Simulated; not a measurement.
# YbBi (antiNiAs): the equilibrium volume

Aim: the volume at which the pressure of YbBi (antiNiAs) vanishes. This structure was made by substitution into a known type, so it needn't be the compound's stable form.

Method: DFT PBE, scalar-relativistic, plane waves, PAW.

2 further runs of the same task are left out: 2 that didn't finish. Runs told in other sessions of the task aren't counted.

## Step 1: Starting point

Symmetry: P6_3/mmc, No. 194, hexagonal system. Conventional cell: a = 4.624 Å, b = 4.624 Å, c = 6.444 Å, α = 90.00°, β = 90.00°, γ = 120.00°. Yb (site symmetry -6m2) has 6 Bi at 3.12 Å in its first shell of neighbours. Bi (site symmetry -3m) is surrounded by 6 Yb at 3.12 Å and 2 Bi at 3.22 Å.

As a file:

```
Yb Bi
1.0
     4.62374    0.00000    0.00000
    -2.31187    4.00427    0.00000
     0.00000    0.00000    6.44436
Yb Bi
2 2
Direct
  0.33333 0.66667 0.25000
  0.66667 0.33333 0.75000
  0.00000 0.00000 0.00000
  0.00000 0.00000 0.50000
```

The moments start at Yb 1.00 μB.

## Step 2: Relaxing cell and atoms

input.yaml

```yaml
crystal:
  lattice:
    - [4.623737117, 0.0, 0.0]
    - [-2.3118685585, 4.0042738037, 0.0]
    - [0.0, 0.0, 6.4443575623]
  atoms:
    - { symbol: Yb, position: [0.3333333333, 0.6666666667, 0.25], spin: 1.0 }
    - { symbol: Yb, position: [0.6666666667, 0.3333333333, 0.75], spin: 1.0 }
    - { symbol: Bi, position: [0.0, 0.0, 0.0] }
    - { symbol: Bi, position: [0.0, 0.0, 0.5] }
basis:
  ecutwfc: 420
  ecutrho_ratio: 4
kpoints:
  mp_grid: { grid: [8, 8, 6] }
hamiltonian:
  xc: pbe
scf:
  occupations: { method: gaussian, width: 0.05 }
output:
  forces: true
  stress: true
  eigenvalues: true
  populations: true
magnetization:
  spin_polarized: true
relax:
  f_tol: 0.01
  max_steps: 60
  cell: { stress_tol: 0.04 }
```

The run is started by

```bash
$ dft run input.yaml --threads 2 --pin off --max-ram 2662MiB --backend cpu --events-out ev --progress --plain --runs-dir out
```

The program printed:

```text
Warning: where an SCF of this run starts from atoms to list the orders of its open shells, Yb (sites 0, 1, from 0) starts with 0.44 μB on its 4f shell and 0.44 μB on its 5d shell, in the place of the 1.00 μB that the deck gives it: its open shells can hold no more by Hund's first rule. To start from spheres of the given moment, type scf.initial_density.shell_occupations: []
Warning: RAYON_NUM_THREADS=2 ignored (pool sized by the plan → 2); use --threads N
Yb: projections on atomic orbitals take those of the free atom [Kr 4d10] 4f14 5s2 5p6 5d0 6s2, of charge +0.00 (hamiltonian.pseudopotentials.projection_atoms); the dataset's partial waves leave at most 1.5e-4 of an orbital's norm unspanned inside its sphere
Engine: dft, aarch64-unknown-linux-gnu
Pseudopotentials: kind: paw
Pseudopotential: Yb, paw, valence charge 24, recommended cutoff 420 eV (normal), Yb.paw
Pseudopotential: Bi, paw, valence charge 15, recommended cutoff 420 eV (normal), Bi.paw
Functional definition: PBE
  parameter kappa = 0.804
  parameter beta = 0.06672455060314922
  exchange = pbe_x(kappa = kappa, mu = beta*pi^2/3)
  correlation = pbe_c(beta = beta)
Crystal: 4 atoms, lattice volume = 119.315 Å³
Basis set: ecut = 420 eV, 2331 PW (Γ), exchange–correlation on 64×64×90 points (8 copies of the dense FFT grid, shifted against one another)
Bands: 48, of which v1, the nominal top of the filled ones, is band 39 counted from 1 (38 counted from 0)
Symmetry: 24 space group operations
Space group: P63/mmc (ITA 194), of the structure as read, at distance tolerance 4.9e-5 Å
Magnetic group: BNS 194.263 (UNI 1493), of the structure as read, at distance tolerance 4.9e-5 Å
k-points: 40 of 384
Non-local potential: Yb, projectors of the file, l = 0: 3, l = 1: 2, l = 2: 2, l = 3: 3
Non-local potential: Bi, projectors of the file, l = 0: 2, l = 1: 2, l = 2: 2, l = 3: 2
PAW form: soft (Blöchl's): semilocal exchange-correlation on the pseudo side does not see the compensation charge
PAW one-centre angular grid: Yb, 590 points (default); XC on 64 Gauss nodes
PAW one-centre angular grid: Bi, 590 points (default); XC on 64 Gauss nodes
Initial density: superposition of atomic densities (chi_scale 0.1, normalization cell)
Starting moments: Σ|m| = 2 μB on 2 of 4 sites
Initial wavefunctions: pseudopotential atomic-orbital guess
Functional: x = pbe(κ = 0.804, μ = 0.2195149727645171), c = pbe(β = 0.06672455060314922)
iter 1 solved again at ethr=9.52e-4 eV; its pass at ethr=3.10e-3 eV (dr2=7.43e-1 eV) is discarded
SCF iter   1: F=—  HF=-52385.618678 eV  |F-HF|=—  |Δ(HF+E_count)|=         —  Δρ=2.64e-2 (↑2.64e-2 ↓1.71e-2)  dr2=7.42e-1  dr2_m=4.01e-1  M=0.395 μB ∫|m|=0.452 μB  β_m=0.30  ethr=9.52e-4  ⟨swp⟩=1.4  Hψ=19051  notcnv=0
Mixer restart at iter 1: flushing history
preconditioner: auto → Kerker (q_TF=auto, 2.542 Å⁻¹)  [metal: Δε(μ)=0.009 eV  Ē_g=14.042 eV  σ=0.050 eV  W_gap=0.10  n_scr=34 (ndim 8)  ℏωp=29.2 eV  f_vac=0.000  D(μ)=10.45/eV (n_scr^D=110)]
spin=Collinear: Kerker preconditioning applied to the charge; magnetization (m = ρ↑ − ρ↓) channel mixes plain (no charge-response kernel on spin).
SCF iter   2: F=—  HF=-52385.545862 eV  |F-HF|=—  |Δ(HF+E_count)|=   7.28e-2  Δρ=1.78e-2 (↑1.78e-2 ↓1.58e-2)  dr2=4.22e-1  dr2_m=2.41e-1  M=0.330 μB ∫|m|=0.380 μB  β_m=0.65  ethr=9.51e-4  ⟨swp⟩=2.8  Hψ=6728  notcnv=0
SCF iter   3: F=—  HF=-52386.060224 eV  |F-HF|=—  |Δ(HF+E_count)|=   5.14e-1  Δρ=1.33e-2 (↑1.33e-2 ↓7.74e-3)  dr2=4.45e-1  dr2_m=1.01e-2  M=0.180 μB ∫|m|=0.201 μB  β_m=0.48  ethr=5.41e-4  ⟨swp⟩=4.4  Hψ=9714  notcnv=0  defer=263
SCF iter   4: F=—  HF=-52385.601503 eV  |F-HF|=—  |Δ(HF+E_count)|=   4.59e-1  Δρ=3.53e-3 (↑3.36e-3 ↓3.53e-3)  dr2=5.64e-2  dr2_m=2.75e-4  M=0.111 μB ∫|m|=0.132 μB  β_m=0.74  ethr=5.41e-4  ⟨swp⟩=3.0  Hψ=9157  notcnv=0  defer=227
SCF iter   5: F=—  HF=-52385.637408 eV  |F-HF|=—  |Δ(HF+E_count)|=   3.59e-2  Δρ=3.14e-3 (↑1.03e-3 ↓3.14e-3)  dr2=2.71e-2  dr2_m=1.76e-3  M=0.076 μB ∫|m|=0.086 μB  β_m=0.87  ethr=7.23e-5  ⟨swp⟩=2.3  Hψ=6878  notcnv=0  defer=233
SCF iter   6: F=—  HF=-52385.655019 eV  |F-HF|=—  |Δ(HF+E_count)|=   1.76e-2  Δρ=1.44e-3 (↑6.74e-4 ↓1.44e-3)  dr2=9.27e-3  dr2_m=2.95e-4  M=0.028 μB ∫|m|=0.035 μB  β_m=0.94  ethr=3.48e-5  ⟨swp⟩=2.2  Hψ=7469  notcnv=0  defer=233
SCF iter   7: F=—  HF=-52385.653294 eV  |F-HF|=—  |Δ(HF+E_count)|=   1.72e-3  Δρ=5.13e-4 (↑5.13e-4 ↓2.31e-4)  dr2=6.04e-4  dr2_m=3.88e-5  M=0.012 μB ∫|m|=0.014 μB  β_m=0.97  ethr=1.19e-5  ⟨swp⟩=2.4  Hψ=8138  notcnv=0  defer=229
SCF iter   8: F=—  HF=-52385.653345 eV  |F-HF|=—  |Δ(HF+E_count)|=   5.09e-5  Δρ=1.85e-4 (↑1.85e-4 ↓1.62e-4)  dr2=1.44e-4  dr2_m=2.80e-7  M=0.002 μB ∫|m|=0.003 μB  β_m=0.98  ethr=7.75e-7  ⟨swp⟩=2.0  Hψ=6965  notcnv=0  defer=229
SCF iter   9: F=—  HF=-52385.653560 eV  |F-HF|=—  |Δ(HF+E_count)|=   2.15e-4  Δρ=9.55e-5 (↑9.55e-5 ↓7.23e-5)  dr2=3.13e-5  dr2_m=1.65e-7  M=0.001 μB ∫|m|=0.002 μB  β_m=0.99  ethr=1.84e-7  ⟨swp⟩=2.0  Hψ=6966  notcnv=0  defer=229
SCF iter  10: F=—  HF=-52385.653591 eV  |F-HF|=—  |Δ(HF+E_count)|=   3.16e-5  Δρ=5.51e-5 (↑2.45e-5 ↓5.51e-5)  dr2=1.93e-6  dr2_m=1.56e-6  M=0.002 μB ∫|m|=0.002 μB  β_m=0.96  ethr=4.01e-8  ⟨swp⟩=3.0  Hψ=8396  notcnv=0  defer=229
SCF iter  11: F=—  HF=-52385.653593 eV  |F-HF|=—  |Δ(HF+E_count)|=   1.62e-6  Δρ=3.52e-5 (↑6.93e-6 ↓3.52e-5)  dr2=9.87e-7  dr2_m=4.38e-7  M=0.000 μB ∫|m|=0.000 μB  β_m=0.98  ethr=2.48e-9  ⟨swp⟩=2.3  Hψ=7122  notcnv=0  defer=229
SCF iter  12: F=—  HF=-52385.653596 eV  |F-HF|=—  |Δ(HF+E_count)|=   3.64e-6  Δρ=6.19e-6 (↑6.19e-6 ↓2.85e-6)  dr2=5.71e-8  dr2_m=1.47e-8  M=0.000 μB ∫|m|=0.000 μB  β_m=0.99  ethr=1.27e-9  ⟨swp⟩=2.9  Hψ=7422  notcnv=0  defer=229
SCF iter  13: F=—  HF=-52385.653596 eV  |F-HF|=—  |Δ(HF+E_count)|=   2.25e-8  Δρ=4.52e-6 (↑1.68e-6 ↓4.52e-6)  dr2=4.24e-8  dr2_m=2.37e-9  M=0.000 μB ∫|m|=0.000 μB  β_m=0.86  ethr=7.32e-11  ⟨swp⟩=2.7  Hψ=7406  notcnv=0  defer=229
iter 14 did not close the SCF: its close was put off for a magnetic moment that had not settled (scf_convergence_deferred on its scf_iter line)
SCF iter  14: F=-52385.653596 eV  HF=-52385.653596 eV  |F-HF|=1.92e-8  |Δ(HF+E_count)|=   2.08e-8  Δρ=2.02e-6 (↑2.02e-6 ↓1.25e-6)  dr2=1.23e-8  dr2_m=1.68e-10  M=0.000 μB ∫|m|=0.000 μB  β_m=0.85  ethr=5.43e-11  ⟨swp⟩=10.6  Hψ=21889  notcnv=0
SCF iter  15: F=-52385.653596 eV  HF=-52385.653596 eV  |F-HF|=2.61e-9  |Δ(HF+E_count)|=   1.30e-9  Δρ=8.74e-7 (↑8.74e-7 ↓4.24e-7)  dr2=1.94e-9  dr2_m=5.78e-11  M=0.000 μB ∫|m|=0.000 μB  ethr=1.58e-11  ⟨swp⟩=2.3  Hψ=10932  notcnv=0
WARN: the starting moments were not kept: the SCF closed with an absolute magnetisation of 4.4e-5 μB, where they sum to 2 μB in size (2 sites). That is at most 0.1 of that sum. Measured as dr2_m measures the in/out step, that magnetisation stands 2.0e-9 eV from none, at or under the dr2_threshold of 1.0e-7 eV: it is no larger than a step whose dr2_m would equal this threshold. The system may hold no moment; this SCF shows only that its start led to no more than that. To try another start: raise the starting moments (crystal.atoms[].spin, magnetization.per_species, magnetization.initial_magnetization, or on a non-collinear deck that types none of these the spinor_matrix: blocks that start its atoms; where the total moment is fixed, keep their sum and leave initial_magnetization as it is; typed ones take the place of any that the run laid by itself, positive ones on a crystal's lanthanoids without a Hubbard term where scf.initial_density.shell_occupations: [] is typed) or, if the notice of its spin-set hold's release reads "site moments contracting" or "site moments show no strong build", lengthen the hold (scf.mixing.spin_hold: { on: { confirm: 4 } }). Each may lead to a state that holds a moment. A second SCF, from the converged charge density, with the starting moments and any scf.initial_density.shell_occupations laid on it anew, would have followed, and was not run: the deck does not ask for one (magnetization.retry_lost_moments is false, the default). To let it run, set magnetization.retry_lost_moments: true and run the deck again, where that key's refused combinations let it; where memory then withholds it, that run's warning says so.
SCF 1 converged in 15 iterations: F = -52385.653596 eV  dr2 = 1.94e-9
relax step   1: F+E_penalty+E_count = -52385.65359640 eV  Δ(F+E_penalty+E_count) = +0.000e0 eV  max|allowed force component| = 1.457e-16 eV/Å  Δτ_max = 0.0000 Å  P = +6.674 GPa  Ω = 119.315 Å³  (15 SCF iters, dr2 threshold 1.00e-7 eV, accepted)
[... 27 lines left out ...]
relax step   2: F+E_penalty+E_count = -52385.96444477 eV  Δ(F+E_penalty+E_count) = -3.108e-1 eV  max|allowed force component| = 1.619e-16 eV/Å  Δτ_max = 0.0000 Å  P = +0.994 GPa  Ω = 132.840 Å³  energy of the carried Pulay correction = -3.182e-3 eV  (14 SCF iters, dr2 threshold 4.00e-7 eV, accepted)
[... 23 lines left out ...]
relax step   3: F+E_penalty+E_count = -52385.97412318 eV  Δ(F+E_penalty+E_count) = -9.678e-3 eV  max|allowed force component| = 2.012e-16 eV/Å  Δτ_max = 0.0000 Å  P = +0.182 GPa  Ω = 135.681 Å³  energy of the carried Pulay correction = -3.805e-3 eV  (13 SCF iters, dr2 threshold 4.00e-7 eV, accepted)
[... 23 lines left out ...]
relax step   4: F+E_penalty+E_count = -52385.97436209 eV  Δ(F+E_penalty+E_count) = -2.389e-4 eV  max|allowed force component| = 1.850e-16 eV/Å  Δτ_max = 0.0000 Å  P = +0.007 GPa  Ω = 136.328 Å³  energy of the carried Pulay correction = -3.945e-3 eV  (12 SCF iters, dr2 threshold 9.08e-8 eV, accepted)
[... 20 lines left out ...]
relax step   5: F+E_penalty+E_count = -52385.97870784 eV  Δ(F+E_penalty+E_count) = -4.346e-3 eV  max|allowed force component| = 1.850e-16 eV/Å  Δτ_max = 0.0000 Å  P = +0.017 GPa  Ω = 136.328 Å³  stress off target by 1.84e-2 GPa  SCF on the basis re-selected at this cell (its energy is not comparable with the rows above)  (13 SCF iters)
basis re-selected at this cell: Δ(F+E_penalty+E_count) = -4.346e-3 eV, ΔP = +0.009 GPa vs the last step (what re-selecting the basis moved, of the pressure what is left beyond the Pulay correction that the steps carried, after the strain that the cell walked since its last selection, with what the two solves' SCF thresholds leave and, on support functions, any second-order correction that the steps lacked; it is no measure of the basis error at this ecutwfc). The dense FFT grid was sized anew with the basis: this SCF ran on 36×36×48 points, the steps before it on 32×32×45, so part of this shift can come from that change (see relax.cell in the input reference). This SCF's stress stands 1.84e-2 GPa from its target on what of the cell is left free (relax.cell.stress_tol is 4.00e-2 GPa) and its largest allowed force component is 1.85e-16 eV/Å (relax.f_tol is 1.00e-2 eV/Å): within both
SCF converged after 13 iterations
Magnetization: -0.0000 μB (39.0000 up, 39.0000 down)
Absolute magnetization: 0.0000 μB (∫|ρ↑−ρ↓|, with the PAW one-centre terms)
Spin contamination: 0.0000 ħ² per cell (⟨S²⟩ above its minimum at these occupations)
Per-site moments (μB) at R_I (Å): [(-1.0219962489357368e-6, 1.3433734240553683), (-1.0219962492893407e-6, 1.3433734240553683), (-1.404849455830121e-8, 1.3433734240553683), (-1.4048494073597061e-8, 1.3433734240553683)]
Free energy (F): -52385.978708 eV
Harris-Foulkes:  -52385.978708 eV  (|F-HF|=1.46e-11)
Internal energy: -52385.973894 eV  (E = F + TS)
E sigma→0 (E₀):  -52385.976301 eV
Entropy (-TS):   -0.004813 eV (-1.203 meV/atom)
Fermi energy:    10.504603 eV
--- Per-component energies (eV) ---
  E_band       = -182.532527
  E_kinetic    = 1316.124027
  E_local      = -16120.795034  (includes V_loc(G=0)·N_el)
  E_nonlocal   = 2218.319963
  E_hartree    = 6719.525548
  E_xc         = -628.638870
  E_vxc        = -695.044741  (∫ρ·V_xc dr)
  E_paw        = -36036.395582  (= ΣΔE_a)
  E_vpaw       = -340.187074  (= ΣTr[D̂ρ^β])
  E_aug_tail   = -0.000871  (compensation charges beyond the density's cutoff)
  E_ewald      = -9854.113076
  E_smearing   = -0.004813  (= −TS)
  E_closure    = -0.000000  (closes the sum)
  Σ components = -52385.978708   (vs F -52385.978708, Δ=0.00e0)
--- Forces (eV/Å), atoms counted from 1 ---
  atom   1  Yb     0.00000000    -0.00000000     0.00000000
  atom   2  Yb    -0.00000000     0.00000000    -0.00000000
  atom   3  Bi    -0.00000000     0.00000000     0.00000000
  atom   4  Bi     0.00000000    -0.00000000     0.00000000
  max |Σ_I F_I| component: 5.55e-17 eV/Å
--- Stress (GPa, compression-positive) ---
        0.018385       0.000000       0.000000
        0.000000       0.018385      -0.000000
        0.000000      -0.000000       0.013982
  P = ⅓ Tr σ = 0.0169 GPa (0.169 kbar)
--- Band table (eV; the first three rows and the last of 80) ---
  k-point 0 ↑: bands = ["-40.9522", "-40.9509", "-13.3929", "-13.3929", "-13.3714", "-13.3474", "-13.3474", "-13.3048", "-11.7538", "-11.6448", "-11.6448", "-11.6034", "-11.6034", "-11.5425", "-11.5137", "-11.5137", "-11.4994", "-11.4994", "-0.9136", "0.9568", "6.0773", "8.9031", "8.9031", "9.9496", "9.9496", "10.2182", "10.2799", "10.3051", "10.3051", "10.3081", "10.3081", "10.3326", "10.3483", "10.3483", "10.3571", "10.3578", "10.3624", "10.9889", "10.9889", "11.0747", "12.8146", "12.8146", "13.0008", "13.0008", "13.6958", "13.9190", "14.0660", "14.5880"]
[... 3 lines left out ...]
--- Relaxed structure (4 steps of the walk, 4 accepted, 1 SCFs on fresh bases) ---
  F+E_penalty+E_count = -52385.97870784 eV   max|allowed force component| = 1.850e-16 eV/Å   (the final SCF, on the basis selected at the relaxed cell)
  cell:  # Å, volume = 136.3282 Å³
    - [4.810513679239041, 1.2058969158148719e-33, 3.6176907474446156e-34]
    - [-2.4052568396195206, 4.166027051473558, 7.111410083532181e-18]
    - [5.042175222454951e-34, 1.1444889035268972e-17, 6.802555136892426]
  atoms:
    - { symbol: Yb, position: [0.3333333333333333, 0.6666666666666666, 0.25] }
    - { symbol: Yb, position: [0.6666666666666666, 0.3333333333333333, 0.7500000000000001] }
    - { symbol: Bi, position: [2.4176903175665126e-34, 1.233734546439961e-35, 2.0526840159583422e-36] }
    - { symbol: Bi, position: [2.8888949165808538e-34, 1.925929944387236e-34, 0.5] }
--- Löwdin populations: 4 sites ---
  site symbol       q [e]    m [muB]
     0     Yb     23.8200    -0.0000
     1     Yb     23.8200    -0.0000
     2     Bi     15.1320    -0.0000
     3     Bi     15.1320    -0.0000
  spilling = 0.001230 (of n_electrons = 78.000000)
```

Wall time 2.3 min (2 threads of Arm Neoverse V2, shared host); peak memory 0.69 GiB.

How the relaxation went:

```
step  energy from step 1 (meV/atom)  largest force component (eV/Å)  pressure (GPa)  volume (Å³/atom)
   1                            0.0                           0.000            6.67            29.829
   2                          -77.7                           0.000            0.99            33.210
   3                          -80.1                           0.000            0.18            33.920
   4                          -80.2                           0.000            0.01            34.082
   5                          -81.3                           0.000            0.02            34.082
```

Step 1 is the start. Step 5 repeats the geometry before it on a plane-wave basis chosen anew for the final cell, which shifts the energy by -1.1 meV/atom. The run keeps the 24 symmetry operations that it found, so it can't reach a distortion that breaks them.

Result: volume 34.082 Å³/atom, pressure 0.02 GPa, a metal on this mesh, no moment left.

## Step 3: Relaxing cell and atoms once more, on the mesh of the new cell

input.yaml

```yaml
crystal:
  lattice:
    - [4.8105136792, 0.0, 0.0]
    - [-2.4052568396, 4.1660270515, 0.0]
    - [0.0, 0.0, 6.8025551369]
  atoms:
    - { symbol: Yb, position: [0.3333333333, 0.6666666667, 0.25], spin: 0.05 }
    - { symbol: Yb, position: [0.6666666667, 0.3333333333, 0.75], spin: 0.05 }
    - { symbol: Bi, position: [0.0, 0.0, 0.0] }
    - { symbol: Bi, position: [0.0, 0.0, 0.5] }
basis:
  ecutwfc: 420
  ecutrho_ratio: 4
kpoints:
  mp_grid: { grid: [8, 8, 6] }
hamiltonian:
  xc: pbe
scf:
  occupations: { method: gaussian, width: 0.05 }
output:
  forces: true
  stress: true
  eigenvalues: true
  populations: true
magnetization:
  spin_polarized: true
relax:
  f_tol: 0.01
  max_steps: 30
  cell: { stress_tol: 0.04 }
```

The run is started by

```bash
$ dft run input.yaml --threads 2 --pin off --max-ram 2662MiB --backend cpu --events-out ev --progress --plain --runs-dir out
```

The program printed, shortened:

```text
Warning: where an SCF of this run starts from atoms to list the orders of its open shells, Yb (sites 0, 1, from 0) starts with 0.44 μB on its 4f shell, in the place of the 0.05 μB that the deck gives it: an open f shell starts with all that it can hold by Hund's first rule. To start from [...]
Warning: RAYON_NUM_THREADS=2 ignored (pool sized by the plan → 2); use --threads N
Yb: projections on atomic orbitals take those of the free atom [Kr 4d10] 4f14 5s2 5p6 5d0 6s2, of charge +0.00 (hamiltonian.pseudopotentials.projection_atoms); the dataset's partial waves leave at most 1.5e-4 of an orbital's norm unspanned inside its sphere
[...]
Pseudopotentials: kind: paw
Pseudopotential: Yb, paw, valence charge 24, recommended cutoff 420 eV (normal), Yb.paw
Pseudopotential: Bi, paw, valence charge 15, recommended cutoff 420 eV (normal), Bi.paw
Functional definition: PBE
[...]
Crystal: 4 atoms, lattice volume = 136.328 Å³
Basis set: ecut = 420 eV, 2615 PW (Γ), exchange–correlation on 72×72×96 points (8 copies of the dense FFT grid, shifted against one another)
Bands: 47, of which v1, the nominal top of the filled ones, is band 39 counted from 1 (38 counted from 0)
[...]
WARN: the starting moments were not kept: the SCF closed with an absolute magnetisation of 1.6e-5 μB, where they sum to 0.1 μB in size (2 sites). That is at most 0.1 of that sum. Measured as dr2_m measures the in/out step, that magnetisation stands 2.3e-10 eV from none, at or under the [...]
  atom   1  Yb    -0.00000000     0.00000000     0.00000000
  atom   2  Yb     0.00000000    -0.00000000     0.00000000
  atom   3  Bi    -0.00000000    -0.00000000    -0.00000000
  atom   4  Bi     0.00000000    -0.00000000     0.00000000
[...]
--- Stress (GPa, compression-positive) ---
        0.018385      -0.000000       0.000000
        0.000000       0.018385       0.000000
        0.000000       0.000000       0.013982
  P = ⅓ Tr σ = 0.0169 GPa (0.169 kbar)
--- Band table (eV; the first three rows and the last of 80) ---
[...]
--- Relaxed structure (1 steps of the walk, 1 accepted, 1 SCFs on fresh bases) ---
  F+E_penalty+E_count = -52385.97870784 eV   max|allowed force component| = 7.401e-17 eV/Å   (the final SCF, on the basis selected at the relaxed cell)
  cell:  # Å, volume = 136.3282 Å³
    - [4.810513679234788, 0.0, 0.0]
    - [-2.405256839617394, 4.1660270514698725, 0.0]
    - [0.0, 0.0, 6.8025551369]
  atoms:
    - { symbol: Yb, position: [0.3333333333333333, 0.6666666666666666, 0.25] }
    - { symbol: Yb, position: [0.6666666666666666, 0.3333333333333333, 0.75] }
    - { symbol: Bi, position: [0.0, 0.0, 0.0] }
    - { symbol: Bi, position: [0.0, 0.0, 0.5] }
--- Löwdin populations: 4 sites ---
  site symbol       q [e]    m [muB]
     0     Yb     23.8200    -0.0000
     1     Yb     23.8200    -0.0000
     2     Bi     15.1320    -0.0000
     3     Bi     15.1320    -0.0000
  spilling = 0.001230 (of n_electrons = 78.000000)
```

It took 50 s on 2 threads of Arm Neoverse V2, shared host; peak memory 0.68 GiB.

Step by step:

```
step  energy from step 1 (meV/atom)  largest force component (eV/Å)  pressure (GPa)  volume (Å³/atom)
   1                            0.0                           0.000            0.02            34.082
   2                            0.0                           0.000            0.02            34.082
```

Step 1 is the start. Step 2 repeats the geometry before it on a plane-wave basis chosen anew for the final cell, which leaves the energy as it was.

Result: volume 34.082 Å³/atom, pressure 0.02 GPa, a metal on this mesh, no moment left.

## Step 4: The cell, before and after

The cell before and after:

| cell as typed | before | after | change |
| --- | --- | --- | --- |
| a (Å) | 4.624 | 4.811 | +4.0 % |
| b (Å) | 4.624 | 4.811 | +4.0 % |
| c (Å) | 6.444 | 6.803 | +5.6 % |
| volume (Å³/atom) | 29.829 | 34.082 | +14.3 % |
| shortest distance (Å) | 3.118 | 3.257 | +4.4 % |
| space group | P6_3/mmc | P6_3/mmc | same |

## Step 5: Outcome

| quantity | value |
| --- | --- |
| volume | 34.082 Å³/atom |
| pressure | 0.02 GPa |
| conventional cell | a = 4.811 Å, b = 4.811 Å, c = 6.803 Å, α = 90.00°, β = 90.00°, γ = 120.00° |
| gap on the mesh | none (metal) |

From the first run shown, the volume went from 29.83 to 34.08 Å³/atom (+14.3 %) in 2 runs, where the pressure is zero within 0.02 GPa. Spin–orbit coupling is left out, though the cell holds Bi; in elements this heavy it can shift levels and gaps by tenths of an eV. A run loses the moments it was seeded with; other starts can end magnetic. No U acts on the 4f shell, so its levels can lie too near the Fermi level.
